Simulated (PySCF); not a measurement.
# CuSe₂: structure of the quartet

The task is one start of a wider search on CuSe₂: the quartet, built as bent. It is relaxed, tested by its Hessian and followed downhill if it is a saddle.

Computed with PySCF 2.14.0. Level: PBE0, basis Cu def2-SVP, Se def2-SVP, no relativity, density fitting.

## (1) Where the work starts

3 atoms, charge 0, spin multiplicity 4.

Bond lengths: Cu1–Se2 2.220 Å, Cu1–Se3 2.220 Å. Angles: Se2–Cu1–Se3 110.0°.

```xyz
3
charge 0 multiplicity 4
Cu    0.0000    0.0000   -0.9136
Se    1.8185    0.0000    0.3597
Se   -1.8185    0.0000    0.3597
```

## (2) Relaxation: bent start, quartet

The steps below are one call of a driver around PySCF. For each, scf.py gives the equivalent set-up of the SCF; relaxations use the driver's own optimiser. Before each start the driver seeks the lowest SCF state from one or more starting densities and follows internal instabilities, so scf.py alone need not reach the same state.

The program finds C2v symmetry in the start, which this walk keeps. The walk stops when the largest gradient is under 0.0003 Eh/bohr and the energy has settled too.

File scf.py:

```python
from pyscf import gto, scf, dft
mol = gto.M(atom='''
Cu     0.000000     0.000000    -0.913598
Se     1.818500    -0.000000     0.359702
Se    -1.818500     0.000000     0.359702''',
    basis={'Cu': 'def2-SVP', 'Se': 'def2-SVP'},
    charge=0, spin=3)
mf = dft.UKS(mol, xc='PBE0')
mf.grids.atom_grid = (50, 194)
aux = {'Cu': 'def2-universal-JKFIT', 'Se': 'def2-universal-JKFIT'}
mf = mf.density_fit(auxbasis=aux)
mf.kernel()
```

After this run come: Vibrations and properties at this point.

Q: Predict the outcome of this session. Wanted: minimum; geometry; wavenumbers; dipole moment; highest occupied, lowest empty level; polar-tensor charge of Cu1; zero-point energy; atomisation energy; ⟨S²⟩.

**Answer**, as computed:

| quantity | value |
| --- | --- |
| minimum | quartet, D∞h |
| geometry | Cu–Se 2.239 Å (×2); Se–Cu–Se 180.0° |
| wavenumbers (cm⁻¹) | 59, 59, 197, 335 |
| dipole moment | 0.00 D |
| highest occupied, lowest empty level (either spin) | -6.41, -4.68 eV |
| polar-tensor charge of Cu1 | +0.33 e |
| zero-point energy | 3.9 kJ/mol |
| entropy at 298.15 K | 318.6 J/(mol K) |
| atomisation energy (no zero-point energy) | 470 kJ/mol |
| ⟨S²⟩ | 3.761 |

In words: The bent start (C2v) ends in a minimum of D∞h symmetry. In the infrared the band at 59 cm⁻¹ leads. Other starts or spin states, not run here, may lie lower. The SCF density has lower symmetry than the nuclear frame. The soft modes, below some 90 cm⁻¹, carry numerical noise of tens of cm⁻¹, and the entropy with them. One determinant may miss the lowest occupation of an open d or f shell.

Run times: of two of the runs behind this (PySCF; inputs of 3 atoms), the shorter needed 36 s of wall time and the longer 53 s, on 4 threads (processor not recorded).
